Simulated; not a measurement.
# Ga2AsN: phonon spectrum, part 3 of 4

The task, for Ga2AsN: find the equilibrium cell, relax to small forces and stress and compute the phonon dispersion and the harmonic thermodynamics.

DFT PBE, scalar-relativistic, plane waves, PAW. Earlier steps stand in the parts before. This is a trial structure built by rule; it need not be a known or stable form of this composition.

### Step 5. Relaxing to 0.001 eV/Å, with the smearing for a metal

The response runs start from a cell at rest, found with their own mesh and filling of the bands.

The input, input.yaml:

```yaml
crystal:
  lattice:
    - [3.6246642958, 0.0, 0.0]
    - [-1.8123321479, 3.1390513603, 0.0]
    - [0.0, 0.0, 6.0967180882]
  atoms:
    - { symbol: Ga, position: [0.3333333333, 0.6666666667, 0.9578112036] }
    - { symbol: Ga, position: [0.6666666667, 0.3333333333, 0.5497505164] }
    - { symbol: As, position: [0.3333333333, 0.6666666667, 0.367523568] }
    - { symbol: "N", position: [0.6666666667, 0.3333333333, 0.8729147119] }
basis:
  ecutwfc: 420
kpoints:
  mp_grid: { grid: [12, 12, 8] }
hamiltonian:
  xc: pbe
scf:
  occupations: { method: fermi_dirac, width: 0.15 }
output:
  forces: true
  stress: true
  eigenvalues: true
relax:
  adjacent_minimum: "off"
  f_tol: 0.001
  max_steps: 60
  cell: { stress_tol: 0.01 }
```

The run is started by

```sh
$ dft run input.yaml --threads 4 --pin off --max-ram 12288MiB --backend cpu --events-out ev --progress --plain --runs-dir out
```

The program printed:

```text
Warning: RAYON_NUM_THREADS=4 ignored (pool sized by the plan → 4); use --threads N
band count auto-derived: 29 (N_el = 46.0; filled up to band 23; 28 by the electrons, moments and atoms)
Engine: dft, x86_64-unknown-linux-gnu
Pseudopotentials: kind: paw
Pseudopotential: Ga, paw, valence charge 13, recommended cutoff 420 eV (normal), Ga.paw
Pseudopotential: As, paw, valence charge 15, recommended cutoff 420 eV (normal), As.paw
Pseudopotential: N, paw, valence charge 5, recommended cutoff 420 eV (normal), N.paw
Functional definition: PBE
  parameter kappa = 0.804
  parameter beta = 0.06672455060314922
  exchange = pbe_x(kappa = kappa, mu = beta*pi^2/3)
  correlation = pbe_c(beta = beta)
Crystal: 4 atoms, lattice volume = 69.369 Å³
Basis set: ecut = 420 eV, 1329 PW (Γ), exchange–correlation on 50×50×90 points (8 copies of the dense FFT grid, shifted against one another)
Bands: 29, of which v1, the nominal top of the filled ones, is band 23 counted from 1 (22 counted from 0)
Symmetry: 6 space group operations
Space group: P3m1 (ITA 156), of the structure as read, at distance tolerance 4.1e-5 Å
k-points: 131 of 1152 (time reversal used)
Non-local potential: Ga, projectors of the file, l = 0: 2, l = 1: 2, l = 2: 3, l = 3: 1
Non-local potential: As, projectors of the file, l = 0: 2, l = 1: 2, l = 2: 3, l = 3: 1
Non-local potential: N, projectors of the file, l = 0: 2, l = 1: 2, l = 2: 1
PAW form: soft (Blöchl's): semilocal exchange-correlation on the pseudo side does not see the compensation charge
PAW one-centre angular grid: Ga, 590 points (default); XC on 64 Gauss nodes
PAW one-centre angular grid: As, 590 points (default); XC on 64 Gauss nodes
PAW one-centre angular grid: N, 110 points (default); XC on 64 Gauss nodes
Initial density: superposition of atomic densities (neutral atoms: chi_scale 0, normalization atom), corrected by the library's trained network
Initial wavefunctions: pseudopotential atomic-orbital guess
Functional: x = pbe(κ = 0.804, μ = 0.2195149727645171), c = pbe(β = 0.06672455060314922)
SCF iter   1: F=—  HF=-12806.377511 eV  |F-HF|=—  |Δ(HF+E_count)|=         —  Δρ=2.85e-3  dr2=1.02e-2  ethr=1.77e-3  ⟨swp⟩=5.1  Hψ=16671  notcnv=0
preconditioner: auto → LDOS  [metal: Δε(μ)=0.049 eV  Ē_g=15.438 eV  σ=0.150 eV  W_gap=0.08  n_scr=22 (ndim 8)  ℏωp=26.8 eV  f_vac=0.039  D(μ)=0.52/eV (n_scr^D=2)  β→1.0]
SCF iter   2: F=—  HF=-12806.378662 eV  |F-HF|=—  |Δ(HF+E_count)|=   1.15e-3  Δρ=3.26e-3  dr2=1.18e-2  ethr=2.23e-5  ⟨swp⟩=2.0  Hψ=6330  notcnv=0
SCF iter   3: F=—  HF=-12806.376165 eV  |F-HF|=—  |Δ(HF+E_count)|=   2.50e-3  Δρ=5.03e-4  dr2=3.94e-4  ethr=2.23e-5  ⟨swp⟩=2.1  Hψ=4940  notcnv=0
SCF iter   4: F=—  HF=-12806.376067 eV  |F-HF|=—  |Δ(HF+E_count)|=   9.88e-5  Δρ=1.81e-4  dr2=5.64e-5  ethr=8.56e-7  ⟨swp⟩=2.0  Hψ=5533  notcnv=0
SCF iter   5: F=—  HF=-12806.376053 eV  |F-HF|=—  |Δ(HF+E_count)|=   1.33e-5  Δρ=2.86e-5  dr2=5.78e-7  ethr=1.23e-7  ⟨swp⟩=2.0  Hψ=5151  notcnv=0
SCF iter   6: F=-12806.376054 eV  HF=-12806.376054 eV  |F-HF|=7.41e-9  |Δ(HF+E_count)|=   3.48e-7  Δρ=7.70e-6  dr2=4.28e-8  ethr=2.17e-10  ⟨swp⟩=5.9  Hψ=16931  notcnv=0
SCF 1 converged in 6 iterations: F = -12806.376054 eV  dr2 = 4.28e-8
relax step   1: F+E_penalty+E_count = -12806.37605369 eV  Δ(F+E_penalty+E_count) = +0.000e0 eV  max|allowed force component| = 3.290e-2 eV/Å  Δτ_max = 0.0000 Å  P = +0.083 GPa  Ω = 69.369 Å³  (6 SCF iters, dr2 threshold 1.00e-7 eV, accepted)
Crystal: 4 atoms, lattice volume = 69.405 Å³
Initial density: handed on by an earlier stage of this run
Initial wavefunctions: those handed on with the density
iter 1 solved again at ethr=3.10e-8 eV; its pass at ethr=3.10e-3 eV (dr2=1.43e-5 eV) is discarded
SCF iter   1: F=—  HF=-12806.376081 eV  |F-HF|=—  |Δ(HF+E_count)|=         —  Δρ=1.90e-4  dr2=1.49e-5  ethr=3.10e-8  ⟨swp⟩=2.4  Hψ=16996  notcnv=0
preconditioner: auto → LDOS  [metal: Δε(μ)=0.082 eV  Ē_g=15.429 eV  σ=0.150 eV  W_gap=0.14  n_scr=22 (ndim 8)  ℏωp=26.7 eV  f_vac=0.041  D(μ)=0.54/eV (n_scr^D=2)  β→1.0]
SCF iter   2: F=—  HF=-12806.376081 eV  |F-HF|=—  |Δ(HF+E_count)|=   9.70e-8  Δρ=7.23e-5  dr2=1.22e-5  ethr=3.10e-8  ⟨swp⟩=2.0  Hψ=6234  notcnv=0
SCF iter   3: F=—  HF=-12806.376078 eV  |F-HF|=—  |Δ(HF+E_count)|=   2.77e-6  Δρ=2.39e-5  dr2=1.80e-6  ethr=2.65e-8  ⟨swp⟩=2.2  Hψ=6273  notcnv=0
SCF iter   4: F=-12806.376077 eV  HF=-12806.376077 eV  |F-HF|=3.39e-8  |Δ(HF+E_count)|=   4.12e-7  Δρ=4.64e-6  dr2=4.28e-8  ethr=1.47e-10  ⟨swp⟩=3.7  Hψ=16103  notcnv=0
SCF 2 converged in 4 iterations: F = -12806.376077 eV  dr2 = 4.28e-8
relax step   2: F+E_penalty+E_count = -12806.37607743 eV  Δ(F+E_penalty+E_count) = -2.374e-5 eV  max|allowed force component| = 1.048e-2 eV/Å  Δτ_max = 0.0015 Å  P = +0.019 GPa  Ω = 69.405 Å³  energy of the carried Pulay correction = -4.077e-5 eV  (4 SCF iters, dr2 threshold 6.77e-8 eV, accepted)
Crystal: 4 atoms, lattice volume = 69.420 Å³
iter 1 solved again at ethr=7.22e-9 eV; its pass at ethr=3.10e-3 eV (dr2=3.32e-6 eV) is discarded
SCF iter   1: F=—  HF=-12806.376068 eV  |F-HF|=—  |Δ(HF+E_count)|=         —  Δρ=7.92e-5  dr2=3.47e-6  ethr=7.22e-9  ⟨swp⟩=2.0  Hψ=17436  notcnv=0
preconditioner: auto → LDOS  [metal: Δε(μ)=0.082 eV  Ē_g=15.428 eV  σ=0.150 eV  W_gap=0.13  n_scr=22 (ndim 8)  ℏωp=26.7 eV  f_vac=0.041  D(μ)=0.54/eV (n_scr^D=2)  β→1.0]
SCF iter   2: F=—  HF=-12806.376068 eV  |F-HF|=—  |Δ(HF+E_count)|=   1.03e-7  Δρ=3.78e-5  dr2=3.55e-6  ethr=7.22e-9  ⟨swp⟩=2.0  Hψ=6246  notcnv=0
SCF iter   3: F=—  HF=-12806.376067 eV  |F-HF|=—  |Δ(HF+E_count)|=   7.00e-7  Δρ=1.43e-5  dr2=6.78e-7  ethr=7.22e-9  ⟨swp⟩=3.0  Hψ=7068  notcnv=0
SCF iter   4: F=—  HF=-12806.376067 eV  |F-HF|=—  |Δ(HF+E_count)|=   1.61e-7  Δρ=3.17e-6  dr2=2.19e-8  ethr=1.47e-9  ⟨swp⟩=2.0  Hψ=4387  notcnv=0
SCF iter   5: F=-12806.376067 eV  HF=-12806.376067 eV  |F-HF|=1.11e-9  |Δ(HF+E_count)|=   5.11e-9  Δρ=8.08e-7  dr2=6.81e-10  ethr=1.49e-11  ⟨swp⟩=4.2  Hψ=13464  notcnv=0
SCF 3 converged in 5 iterations: F = -12806.376067 eV  dr2 = 6.81e-10
relax step   3: F+E_penalty+E_count = -12806.37606687 eV  Δ(F+E_penalty+E_count) = +1.056e-5 eV  max|allowed force component| = 1.241e-3 eV/Å  Δτ_max = 0.0007 Å  P = -0.005 GPa  Ω = 69.420 Å³  energy of the carried Pulay correction = -5.781e-5 eV  (5 SCF iters, dr2 threshold 6.86e-9 eV, accepted)
Crystal: 4 atoms, lattice volume = 69.416 Å³
iter 1 solved again at ethr=1.14e-10 eV; its pass at ethr=3.10e-3 eV (dr2=5.23e-8 eV) is discarded
SCF iter   1: F=—  HF=-12806.376072 eV  |F-HF|=—  |Δ(HF+E_count)|=         —  Δρ=1.27e-5  dr2=5.78e-8  ethr=1.14e-10  ⟨swp⟩=2.5  Hψ=17516  notcnv=0
SCF iter   2: F=—  HF=-12806.376071 eV  |F-HF|=—  |Δ(HF+E_count)|=   5.09e-7  Δρ=5.69e-6  dr2=3.11e-8  ethr=1.14e-10  ⟨swp⟩=2.0  Hψ=6203  notcnv=0
SCF iter   3: F=—  HF=-12806.376071 eV  |F-HF|=—  |Δ(HF+E_count)|=   6.44e-9  Δρ=2.09e-6  dr2=7.52e-9  ethr=6.77e-11  ⟨swp⟩=2.1  Hψ=6150  notcnv=0
SCF iter   4: F=-12806.376071 eV  HF=-12806.376071 eV  |F-HF|=3.37e-10  |Δ(HF+E_count)|=   1.96e-9  Δρ=6.64e-7  dr2=3.78e-10  ethr=1.58e-12  ⟨swp⟩=3.0  Hψ=15697  notcnv=0
SCF 4 converged in 4 iterations: F = -12806.376071 eV  dr2 = 3.78e-10
relax step   4: F+E_penalty+E_count = -12806.37607121 eV  Δ(F+E_penalty+E_count) = -4.338e-6 eV  max|allowed force component| = 5.363e-4 eV/Å  Δτ_max = 0.0001 Å  P = -0.000 GPa  Ω = 69.416 Å³  energy of the carried Pulay correction = -5.379e-5 eV  (4 SCF iters, dr2 threshold 7.29e-10 eV, accepted)
Initial wavefunctions: pseudopotential atomic-orbital guess (no wavefunctions were taken with the density)
iter 1 solved again at ethr=1.30e-8 eV; its pass at ethr=3.10e-3 eV (dr2=5.98e-6 eV) is discarded
SCF iter   1: F=—  HF=-12806.375999 eV  |F-HF|=—  |Δ(HF+E_count)|=         —  Δρ=1.06e-4  dr2=1.63e-7  ethr=1.30e-8  ⟨swp⟩=2.3  Hψ=24873  notcnv=0
SCF iter   2: F=—  HF=-12806.376129 eV  |F-HF|=—  |Δ(HF+E_count)|=   1.31e-4  Δρ=3.47e-6  dr2=1.01e-8  ethr=3.55e-10  ⟨swp⟩=2.0  Hψ=4892  notcnv=0
SCF iter   3: F=—  HF=-12806.376129 eV  |F-HF|=—  |Δ(HF+E_count)|=   1.96e-9  Δρ=3.75e-6  dr2=1.27e-8  ethr=2.20e-11  ⟨swp⟩=2.0  Hψ=6258  notcnv=0
SCF iter   4: F=—  HF=-12806.376129 eV  |F-HF|=—  |Δ(HF+E_count)|=   3.06e-9  Δρ=3.20e-7  dr2=1.49e-10  ethr=2.20e-11  ⟨swp⟩=2.0  Hψ=6019  notcnv=0
SCF iter   5: F=—  HF=-12806.376129 eV  |F-HF|=—  |Δ(HF+E_count)|=  4.00e-11  Δρ=1.42e-7  dr2=3.32e-11  ethr=1.00e-12  ⟨swp⟩=2.0  Hψ=6160  notcnv=0
SCF iter   6: F=-12806.376129 eV  HF=-12806.376129 eV  |F-HF|=1.82e-12  |Δ(HF+E_count)|=  7.28e-12  Δρ=3.17e-8  dr2=1.07e-12  ethr=1.00e-12  ⟨swp⟩=4.0  Hψ=16916  notcnv=0
SCF 5 converged in 6 iterations: F = -12806.376129 eV  dr2 = 1.07e-12
relax step   5: F+E_penalty+E_count = -12806.37612935 eV  Δ(F+E_penalty+E_count) = -5.815e-5 eV  max|allowed force component| = 5.217e-4 eV/Å  Δτ_max = 0.0000 Å  P = +0.001 GPa  Ω = 69.416 Å³  stress off target by 2.95e-3 GPa  SCF on the basis re-selected at this cell (its energy is not comparable with the rows above)  (6 SCF iters)
basis re-selected at this cell: Δ(F+E_penalty+E_count) = -5.815e-5 eV, ΔP = +0.001 GPa vs the last step (what re-selecting the basis moved, of the pressure what is left beyond the Pulay correction that the steps carried, after the strain that the cell walked since its last selection, with what the two solves' SCF thresholds leave and, on support functions, any second-order correction that the steps lacked; it is no measure of the basis error at this ecutwfc). This SCF's stress stands 2.95e-3 GPa from its target on what of the cell is left free (relax.cell.stress_tol is 1.00e-2 GPa) and its largest allowed force component is 5.22e-4 eV/Å (relax.f_tol is 1.00e-3 eV/Å): within both
SCF converged after 6 iterations
Free energy (F): -12806.376129 eV
Harris-Foulkes:  -12806.376129 eV  (|F-HF|=1.82e-12)
Internal energy: -12806.334644 eV  (E = F + TS)
E sigma→0 (E₀):  -12806.355386 eV
Entropy (-TS):   -0.041486 eV (-10.371 meV/atom)
Fermi energy:    9.330302 eV
--- Per-component energies (eV) ---
  E_band       = -332.142413
  E_kinetic    = 461.340567
  E_local      = -5932.597222  (includes V_loc(G=0)·N_el)
  E_nonlocal   = 227.777437
  E_hartree    = 2898.197312
  E_xc         = -275.923809
  E_vxc        = -269.730592  (∫ρ·V_xc dr)
  E_paw        = -5943.328747  (= ΣΔE_a)
  E_vpaw       = -615.327092  (= ΣTr[D̂ρ^β])
  E_aug_tail   = -0.000178  (compensation charges beyond the density's cutoff)
  E_ewald      = -4241.800004
  E_smearing   = -0.041486  (= −TS)
  E_closure    = -0.000000  (closes the sum)
  Σ components = -12806.376129   (vs F -12806.376129, Δ=0.00e0)
--- Forces (eV/Å), atoms counted from 1 ---
  atom   1  Ga    -0.00000000     0.00000000     0.00040677
  atom   2  Ga    -0.00000000    -0.00000000     0.00010469
  atom   3  As     0.00000000     0.00000000     0.00001071
  atom   4  N     -0.00000000    -0.00000000    -0.00052150
  max |Σ_I F_I| component: 6.65e-7 eV/Å
--- Stress (GPa, compression-positive) ---
       -0.000123       0.000000      -0.000000
        0.000000      -0.000123      -0.000000
       -0.000000      -0.000000       0.002952
  P = ⅓ Tr σ = 0.0009 GPa (0.009 kbar)
--- Band table (eV; the first three rows and the last of 131) ---
  k-point 0: bands = ["-26.0120", "-26.0055", "-26.0055", "-25.9805", "-25.9805", "-6.9123", "-6.2353", "-6.2353", "-6.1746", "-6.1746", "-6.1501", "-5.7329", "-5.7329", "-5.6083", "-5.6083", "-5.3821", "-3.1247", "1.6835", "6.4813", "6.4813", "7.3959", "7.7249", "9.7344", "9.7344", "12.3117", "14.2526", "14.2526", "14.7014", "16.1038"]
  k-point 1: bands = ["-26.0120", "-26.0055", "-26.0055", "-25.9805", "-25.9805", "-6.9106", "-6.2353", "-6.2353", "-6.1747", "-6.1747", "-6.1434", "-5.7328", "-5.7328", "-5.6084", "-5.6084", "-5.3648", "-3.2087", "1.8709", "6.4883", "6.4883", "6.7396", "8.2720", "9.7174", "9.7174", "12.3894", "14.2692", "14.2873", "14.2873", "15.9772"]
  k-point 2: bands = ["-26.0120", "-26.0055", "-26.0055", "-25.9805", "-25.9805", "-6.9067", "-6.2352", "-6.2352", "-6.1750", "-6.1750", "-6.1276", "-5.7326", "-5.7326", "-5.6086", "-5.6086", "-5.3173", "-3.4060", "2.3813", "5.8660", "6.5055", "6.5055", "8.8241", "9.6764", "9.6764", "12.5762", "13.5558", "14.3922", "14.3922", "15.6770"]
  k-point 130: bands = ["-26.0091", "-26.0066", "-26.0062", "-25.9781", "-25.9779", "-6.8729", "-6.2700", "-6.2248", "-6.1905", "-6.1424", "-5.8563", "-5.8145", "-5.6923", "-5.6392", "-5.6366", "-4.2936", "-1.1615", "1.8995", "2.3625", "4.1155", "5.1328", "6.1417", "7.2845", "11.4204", "11.6019", "12.6386", "13.3607", "15.0923", "17.2533"]
--- Relaxed structure (4 steps of the walk, 4 accepted, 1 SCFs on fresh bases) ---
  F+E_penalty+E_count = -12806.37612935 eV   max|allowed force component| = 5.217e-4 eV/Å   (the final SCF, on the basis selected at the relaxed cell)
  cell:  # Å, volume = 69.4165 Å³
    - [3.6247412042395637, 1.0873452820638563e-32, 3.5958222365947494e-19]
    - [-1.8123706021197818, 3.13911796501566, -1.7979111182972962e-19]
    - [6.048205484129206e-19, 1.8289245867583758e-32, 6.100675692813333]
  atoms:
    - { symbol: Ga, position: [0.3333333333333333, 0.6666666666666666, 0.9575689041160459] }
    - { symbol: Ga, position: [0.6666666666666666, 0.33333333333333326, 0.5501152215070213] }
    - { symbol: As, position: [0.3333333333333333, 0.6666666666666666, 0.3673393975909398] }
    - { symbol: N, position: [0.6666666666666666, 0.33333333333333326, 0.8729764766859927] }
```

It took 34 s on 4 threads of Intel Xeon Platinum 8488C (Sapphire Rapids), shared host; peak memory 0.61 GiB.

Relaxation path:

| step | E - E(step 1) (eV/cell) | largest force component (eV/Å) | pressure (GPa) | volume (Å³) |
| --- | --- | --- | --- | --- |
| 1 | 0.0000 | 0.0329 | 0.08 | 69.37 |
| 2 | 0.0000 | 0.0105 | 0.02 | 69.40 |
| 3 | 0.0000 | 0.0012 | 0.00 | 69.42 |
| 4 | 0.0000 | 0.0005 | 0.00 | 69.42 |
| 5 | -0.0001 | 0.0005 | 0.00 | 69.42 |

Step 1 is the start. Step 5 repeats the geometry before it on a plane-wave basis chosen anew for that cell, so its energy need not be comparable with the rows above.

|  | before | after | change |
| --- | --- | --- | --- |
| a (Å) | 3.625 | 3.625 | 0.0 % |
| b (Å) | 3.625 | 3.625 | 0.0 % |
| c (Å) | 6.097 | 6.101 | +0.1 % |
| volume (Å³/atom) | 17.34 | 17.35 | +0.1 % |
| shortest distance (Å) | 1.970 | 1.970 | 0.0 % |
| space group (0.01 Å) | P3m1 | P3m1 | same |

The run keeps the 6 symmetry operations of the start, so it could not have lowered the symmetry.

### Step 6. Changed: n_extra_bands 2, ecutwfc left out

input.yaml: that of step 5 with these lines changed.

```diff
@@ -10,4 +10,2 @@
     - { symbol: "N", position: [0.6666666667, 0.3333333333, 0.8729147119] }
-basis:
-  ecutwfc: 420
 kpoints:
@@ -18,6 +16,7 @@
   occupations: { method: fermi_dirac, width: 0.15 }
+  n_extra_bands: 2
 output:
   forces: true
+  eigenvalues: true
   stress: true
-  eigenvalues: true
 relax:
```

The run is started by

```sh
$ dft run input.yaml --threads 4 --pin off --max-ram 12288MiB --backend cpu --events-out ev --progress --plain --runs-dir out
```

The program printed, cut to the lines that bear on the results:

```text
Warning: RAYON_NUM_THREADS=4 ignored (pool sized by the plan → 4); use --threads N
scf.n_extra_bands = 2 over 23 filled bands (N_el = 46.0): the run solves 25 bands
[...]
[... 4 set-up lines as earlier in the session ...]
[...]
    - [-1.8123706416515633, 3.139118033486714, -1.7981402787031377e-19]
    - [6.048976383874607e-19, 9.144622933791879e-33, 6.100676081794768]
  atoms:
    - { symbol: Ga, position: [0.33333333333333337, 0.6666666666666667, 0.95756892861824] }
    - { symbol: Ga, position: [0.6666666666666666, 0.3333333333333333, 0.550115212604414] }
    - { symbol: As, position: [0.33333333333333337, 0.6666666666666667, 0.36733940686898303] }
    - { symbol: N, position: [0.6666666666666666, 0.3333333333333333, 0.8729764518083627] }
```

Run time: 29 s. Hardware: 4 threads of Intel Xeon Platinum 8488C (Sapphire Rapids), shared host; peak memory 0.58 GiB.

```
    run     ending  energy change  pressure (GPa)  gap (eV)  force (eV/Å)  cycles  time
 step 5  converged              0             0.0      0.00          0.00      25  34 s
variant  converged   0.0 meV/atom             0.0      0.00          0.00      25  29 s
```

Energy and cycle count are those of the reference, so the change (band count) left the result and the number of cycles as they were.

(Part 3 of 4 ends here.)
